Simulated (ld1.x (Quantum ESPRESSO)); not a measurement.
# Pseudopotential generation for Cs: PAW, PBE, part 2 of 2

Task: generate the file, and judge it by its errors in other configurations, its logarithmic derivatives, its ghosts and its cutoff.

ld1.x (Quantum ESPRESSO) 7.5; PBE, scalar-relativistic. Step numbers count through all parts.

### Step 3. Testing the new file in other configurations

The input, Cs.test.in:

```
 &input
   title='Cs', zed=55., rel=1, dft='PBE', iswitch=2,
   config='[Xe] 5d0 6s0.5 6p0'
 /
 &test
   file_pseudo='Cs.UPF', nconf=8,
   configts(1)='5s2 5p6 5d0 6s0.5 6p0',
   configts(2)='5s2 5p6 5d0 6s1 6p0',
   configts(3)='5s2 5p6 5d0 6s0 6p0',
   configts(4)='5s2 5p6 5d0 6s0 6p1',
   configts(5)='5s2 5p5 5d0 6s1 6p0',
   configts(6)='5s2 5p6 5d1 6s0 6p0',
   configts(7)='5s1 5p6 5d0 6s1 6p0',
   configts(8)='5s2 5p6 5d0.5 6s0.5 6p0'
 /
```

Command:

```console
$ ld1.x < Cs.test.in > Cs.test.out
```

Cs.test.out, the pseudopotential blocks, each with the warnings that came before it:

```text
     ---------------------- Testing the pseudopotential ----------------------

     Cs
     scalar relativistic calculation

     atomic number is 55.00   valence charge is  9.00
     dft =SLA  PW   PBX  PBC   lsd =0 sic =0 latt =0  beta=0.20 tr2=1.0E-14
     mesh =1251 r(mesh) = 101.25750 xmin = -7.00 dx = 0.01250

     n l     nl             e AE (Ry)        e PS (Ry)    De AE-PS (Ry)
     1 0     5S   1( 2.00)       -2.14318       -2.14317       -0.00001
     2 1     5P   1( 6.00)       -1.17062       -1.17061       -0.00001
     3 2     5D   1( 0.00)       -0.16437       -0.16437       -0.00000
     2 0     6S   1( 0.50)       -0.28179       -0.28179       -0.00000
     3 1     6P   1( 0.00)       -0.15685       -0.15685       -0.00000

     eps = 8.4E-15  iter =  4

     Etot =  -15573.759516 Ry,   -7786.879758 Ha, -211891.792741 eV
     Etotps =  -415.591794 Ry,    -207.795897 Ha,   -5654.414415 eV

     Ekin =      73.063384 Ry,      36.531692 Ha,     994.077987 eV
     Encl =    -135.476583 Ry,     -67.738292 Ha,   -1843.252814 eV
     Ehrt =      30.714216 Ry,      15.357108 Ha,     417.888193 eV
     Ecxc =    -383.892811 Ry,    -191.946406 Ha,   -5223.127781 eV
     (Ecc =     -46.200096 Ry,     -23.100048 Ha,    -628.584323 eV)

     ---------------------- End of pseudopotential test ----------------------

     ---------------------- Testing the pseudopotential ----------------------

     Cs
     scalar relativistic calculation

     atomic number is 55.00   valence charge is  9.00
     dft =SLA  PW   PBX  PBC   lsd =0 sic =0 latt =0  beta=0.20 tr2=1.0E-14
     mesh =1251 r(mesh) = 101.25750 xmin = -7.00 dx = 0.01250

     n l     nl             e AE (Ry)        e PS (Ry)    De AE-PS (Ry)
     1 0     5S   1( 2.00)       -1.96474       -1.96498        0.00024
     2 1     5P   1( 6.00)       -0.99354       -0.99371        0.00017
     3 2     5D   1( 0.00)       -0.02820       -0.02823        0.00003
     2 0     6S   1( 1.00)       -0.15333       -0.15334        0.00001
     3 1     6P   1( 0.00)       -0.05427       -0.05425       -0.00002

     eps = 7.8E-16  iter = 11

     Etot =  -15573.867606 Ry,   -7786.933803 Ha, -211893.263388 eV
     Etotps =  -415.699899 Ry,    -207.849949 Ha,   -5655.885256 eV
     dEtot_ae =      -0.108090 Ry
     dEtot_ps =      -0.108105 Ry,   Delta E=       0.000014 Ry

     Ekin =      73.172193 Ry,      36.586097 Ha,     995.558404 eV
     Encl =    -137.140095 Ry,     -68.570048 Ha,   -1865.886053 eV
     Ehrt =      32.255050 Ry,      16.127525 Ha,     438.852314 eV
     Ecxc =    -383.987047 Ry,    -191.993523 Ha,   -5224.409922 eV
     (Ecc =     -46.200096 Ry,     -23.100048 Ha,    -628.584323 eV)

     ---------------------- End of pseudopotential test ----------------------

     ---------------------- Testing the pseudopotential ----------------------

     Cs
     scalar relativistic calculation

     atomic number is 55.00   valence charge is  9.00
     dft =SLA  PW   PBX  PBC   lsd =0 sic =0 latt =0  beta=0.20 tr2=1.0E-14
     mesh =1251 r(mesh) = 101.25750 xmin = -7.00 dx = 0.01250

     n l     nl             e AE (Ry)        e PS (Ry)    De AE-PS (Ry)
     1 0     5S   1( 2.00)       -2.34740       -2.34696       -0.00045
     2 1     5P   1( 6.00)       -1.37222       -1.37189       -0.00033
     3 2     5D   1( 0.00)       -0.32319       -0.32315       -0.00004
     2 0     6S   1( 0.00)       -0.41445       -0.41439       -0.00006
     3 1     6P   1( 0.00)       -0.25144       -0.25157        0.00013

     eps = 8.7E-15  iter = 10

     Etot =  -15573.583621 Ry,   -7786.791811 Ha, -211889.399574 eV
     Etotps =  -415.415905 Ry,    -207.707953 Ha,   -5652.021326 eV
     dEtot_ae =       0.175895 Ry
     dEtot_ps =       0.175889 Ry,   Delta E=       0.000006 Ry

     Ekin =      72.883959 Ry,      36.441979 Ha,     991.636778 eV
     Encl =    -133.545094 Ry,     -66.772547 Ha,   -1816.973563 eV
     Ehrt =      29.038521 Ry,      14.519260 Ha,     395.089203 eV
     Ecxc =    -383.793291 Ry,    -191.896646 Ha,   -5221.773744 eV
     (Ecc =     -46.200096 Ry,     -23.100048 Ha,    -628.584323 eV)

     ---------------------- End of pseudopotential test ----------------------

     ---------------------- Testing the pseudopotential ----------------------

     Cs
     scalar relativistic calculation

     atomic number is 55.00   valence charge is  9.00
     dft =SLA  PW   PBX  PBC   lsd =0 sic =0 latt =0  beta=0.20 tr2=1.0E-14
     mesh =1251 r(mesh) = 101.25750 xmin = -7.00 dx = 0.01250

     n l     nl             e AE (Ry)        e PS (Ry)    De AE-PS (Ry)
     1 0     5S   1( 2.00)       -2.05745       -2.05626       -0.00120
     2 1     5P   1( 6.00)       -1.08389       -1.08300       -0.00089
     3 2     5D   1( 0.00)       -0.08136       -0.08119       -0.00017
     2 0     6S   1( 0.00)       -0.19841       -0.19826       -0.00015
     3 1     6P   1( 1.00)       -0.09521       -0.09522        0.00001

     eps = 2.4E-15  iter = 13

     Etot =  -15573.766826 Ry,   -7786.883413 Ha, -211891.892202 eV
     Etotps =  -415.599165 Ry,    -207.799583 Ha,   -5654.514703 eV
     dEtot_ae =      -0.007310 Ry
     dEtot_ps =      -0.007371 Ry,   Delta E=       0.000061 Ry

     Ekin =      73.126420 Ry,      36.563210 Ha,     994.935630 eV
     Encl =    -136.267918 Ry,     -68.133959 Ha,   -1854.019473 eV
     Ehrt =      31.478884 Ry,      15.739442 Ha,     428.292040 eV
     Ecxc =    -383.936552 Ry,    -191.968276 Ha,   -5223.722899 eV
     (Ecc =     -46.200096 Ry,     -23.100048 Ha,    -628.584323 eV)

     ---------------------- End of pseudopotential test ----------------------

     Warning: n=1, l=0 expected 0 nodes, found 1
     ---------------------- Testing the pseudopotential ----------------------

     Cs
     scalar relativistic calculation

     atomic number is 55.00   valence charge is  9.00
     dft =SLA  PW   PBX  PBC   lsd =0 sic =0 latt =0  beta=0.20 tr2=1.0E-14
     mesh =1251 r(mesh) = 101.25750 xmin = -7.00 dx = 0.01250

     n l     nl             e AE (Ry)        e PS (Ry)    De AE-PS (Ry)
     1 0     5S   1( 2.00)       -2.66063       -2.65295       -0.00769  !
     2 1     5P   1( 5.00)       -1.64993       -1.64481       -0.00512  !
     3 2     5D   1( 0.00)       -0.49502       -0.49361       -0.00141
     2 0     6S   1( 1.00)       -0.54009       -0.53902       -0.00107
     3 1     6P   1( 0.00)       -0.35818       -0.36356        0.00538  !

     eps = 5.2E-15  iter = 16

     Etot =  -15572.554573 Ry,   -7786.277286 Ha, -211875.398656 eV
     Etotps =  -414.388241 Ry,    -207.194120 Ha,   -5638.039236 eV
     dEtot_ae =       1.204943 Ry
     dEtot_ps =       1.203553 Ry,   Delta E=       0.001390 Ry

     Ekin =      71.049905 Ry,      35.524953 Ha,     966.683206 eV
     Encl =    -128.855067 Ry,     -64.427534 Ha,   -1753.162506 eV
     Ehrt =      26.713536 Ry,      13.356768 Ha,     363.456167 eV
     Ecxc =    -383.296614 Ry,    -191.648307 Ha,   -5215.016103 eV
     (Ecc =     -46.200096 Ry,     -23.100048 Ha,    -628.584323 eV)

     ---------------------- End of pseudopotential test ----------------------

     ---------------------- Testing the pseudopotential ----------------------

     Cs
     scalar relativistic calculation

     atomic number is 55.00   valence charge is  9.00
     dft =SLA  PW   PBX  PBC   lsd =0 sic =0 latt =0  beta=0.20 tr2=1.0E-14
     mesh =1251 r(mesh) = 101.25750 xmin = -7.00 dx = 0.01250

     n l     nl             e AE (Ry)        e PS (Ry)    De AE-PS (Ry)
     1 0     5S   1( 2.00)       -1.97519       -1.97535        0.00016
     2 1     5P   1( 6.00)       -1.00592       -1.00601        0.00008
     3 2     5D   1( 1.00)       -0.04236       -0.04238        0.00002
     2 0     6S   1( 0.00)       -0.16297       -0.16299        0.00002
     3 1     6P   1( 0.00)       -0.06929       -0.06929        0.00000

     eps = 7.5E-15  iter = 16

     Etot =  -15573.744747 Ry,   -7786.872374 Ha, -211891.591804 eV
     Etotps =  -415.576962 Ry,    -207.788481 Ha,   -5654.212610 eV
     dEtot_ae =       0.014769 Ry
     dEtot_ps =       0.014832 Ry,   Delta E=      -0.000064 Ry

     Ekin =      72.920769 Ry,      36.460385 Ha,     992.137608 eV
     Encl =    -136.661750 Ry,     -68.330875 Ha,   -1859.377827 eV
     Ehrt =      32.158583 Ry,      16.079291 Ha,     437.539810 eV
     Ecxc =    -383.994564 Ry,    -191.997282 Ha,   -5224.512201 eV
     (Ecc =     -46.200096 Ry,     -23.100048 Ha,    -628.584323 eV)

     ---------------------- End of pseudopotential test ----------------------
```

2 tests gave no usable energy difference (5s1 5p6 5d0 6s1 6p0; 5s2 5p6 5d0.5 6s0.5 6p0); the test run stopped with "negative rho".

Excitation and ionisation energies from 5s2 5p6 5d0 6s0.5 6p0, with the error of the potential. A star marks tests that logged a warning.

```csv
valence configuration,charge,ΔE all-electron (eV),error AE − PS (meV)
5s2 5p6 5d0 6s1 6p0,0,-1.471,+0.2
5s2 5p6 5d0 6s0 6p0,+1,2.393,+0.1
5s2 5p6 5d0 6s0 6p1,0,-0.099,+0.8
5s2 5p5 5d0 6s1 6p0 *,+1,16.394,+19
5s2 5p6 5d1 6s0 6p0,0,0.201,-0.9
```

### Step 4. Does it scatter like the atom?

Taken from the files of the generation run. The phase is arctan(r·u′/u) with u = r·R, unwrapped, with energies in Ry. A pole is an energy at which the radial function vanishes at the test radius. The pseudo phase is shifted by a multiple of π to meet the all-electron one at the reference energy. Levels narrower than the energy grid can be missing from the poles. The last column is the largest difference on the grid between −1 and +1 Ry.

| channel | radius (bohr) | reference (Ry) | poles AE | poles PS | window around the reference with phases within 0.05 rad (Ry) | largest difference near zero (rad) |
| --- | --- | --- | --- | --- | --- | --- |
| s | 4.10 | -0.28 | -2.13, 0.95, 4.97 | -2.12, 0.94, 4.25 | below 2.2 | 0.001 |
| p | 4.10 | -0.16 | -1.11, 1.66 | -1.11, 1.37, 3.97 | below 1.3 | 0.035 |
| d | 4.10 | -0.16 | 0.27, 3.02 | 0.26, 2.52 | below 1.4 | 0.004 |

Phases (rad) along the scan:

```
E (Ry)    p AE    p PS    s AE    s PS
 -4.00   1.441   1.441   1.438   1.438
 -3.52   1.431   1.430   1.427   1.427
 -3.04   1.417   1.417   1.412   1.412
 -2.56   1.399   1.399   1.388   1.388
 -2.08   1.371   1.371  -1.695  -1.695
 -1.60   1.310   1.309  -1.793  -1.793
 -1.12  -1.550  -1.550  -1.870  -1.870
 -0.64  -1.837  -1.837  -2.068  -2.069
 -0.16  -2.065  -2.065  -3.361  -3.361
  0.32  -3.343  -3.375  -4.489  -4.489
  0.80  -4.443  -4.476  -4.679  -4.681
  1.28  -4.639  -4.686  -4.772  -4.775
  1.76  -4.727  -4.840  -4.862  -4.871
  2.24  -4.797  -5.788  -5.037  -5.089
  2.72  -4.890  -7.641  -6.116  -6.809
  3.20  -5.141  -7.777  -7.518  -7.636
  3.68  -6.937  -7.832  -7.714  -7.774
  4.16  -7.618  -7.867  -7.787  -7.842
  4.64  -7.744  -7.896  -7.831  -7.903
```

### Step 5. Cutoff and ghost test in a Bessel basis

A separate test, outside the generator: the pseudo-atom's Hamiltonian at the reference potential is diagonalised in spherical Bessel functions j_l(qr) that vanish at 20 bohr, with q² up to the cutoff.

All-electron valence levels (Ry): 5s -2.1432, 6s -0.2818, 5p -1.1706, 6p -0.1568, 5d -0.1644. The lowest levels of each channel (Ry) by cutoff; the last column sums, over occupied levels, occupation times the distance from the level at 400 Ry. A positive value at high cutoff is not a bound level.

| cutoff (Ry) | s #1 | s #2 | p #1 | p #2 | d #1 | f #1 | Σ f·Δε (mRy) |
| --- | --- | --- | --- | --- | --- | --- | --- |
| 8 | -2.1429 | -0.2801 | -1.1704 | -0.1520 | -0.1643 | 0.0052 | 2.7 |
| 10 | -2.1430 | -0.2812 | -1.1705 | -0.1557 | -0.1643 | 0.0052 | 1.7 |
| 12 | -2.1431 | -0.2817 | -1.1706 | -0.1566 | -0.1644 | 0.0052 | 0.6 |
| 15 | -2.1431 | -0.2818 | -1.1706 | -0.1567 | -0.1644 | 0.0052 | 0.2 |
| 18 | -2.1432 | -0.2818 | -1.1706 | -0.1567 | -0.1644 | 0.0052 | 0.1 |
| 400 | -2.1432 | -0.2818 | -1.1706 | -0.1568 | -0.1644 | 0.0052 | 0.0 |

The sum stays within 10 mRy from 8 Ry and within 1 mRy from 12 Ry. The sum leaves out empty levels, which can need more. Ghost test: no level below the all-electron spectrum of its channel (s, p, d, f tested).

### Step 6. Outcome

What follows sums up all 2 parts.

| quantity | value |
| --- | --- |
| cutoffs for 10 and 1 mRy, occupied levels | 8 Ry and 12 Ry |
| bound ghosts | none found |
| largest test error (AE − PS) | +19 meV, for 5s2 5p5 5d0 6s1 6p0 (this test logged a warning) (2 tests unsolved) |
| largest phase difference near zero energy, channels read | 0.035 rad |
| lowest eigenvalue of the overlap (Bessel basis) | 0.117 (p) |

By total energies transferability is good where solved: the largest error is 19 meV on 16.4 eV, for 5s2 5p5 5d0 6s1 6p0. The test run broke off, so later configurations gave nothing; the verdict rests on few tests. The potential is soft on the atom at that tolerance: the looser tolerance needs 8 Ry. The slowest occupied level is 6s: taken alone it needs 10 Ry to come within 1 mRy, against 8 Ry for 5s. The Bessel-basis test finds no level below the valence levels. Near zero energy the largest phase difference among the channels read is 0.04 rad, in the p channel. All of this concerns the isolated atom, not yet a solid.

Time and hardware: the calculation behind this took 2.1 s of wall time on one thread (processor not recorded).
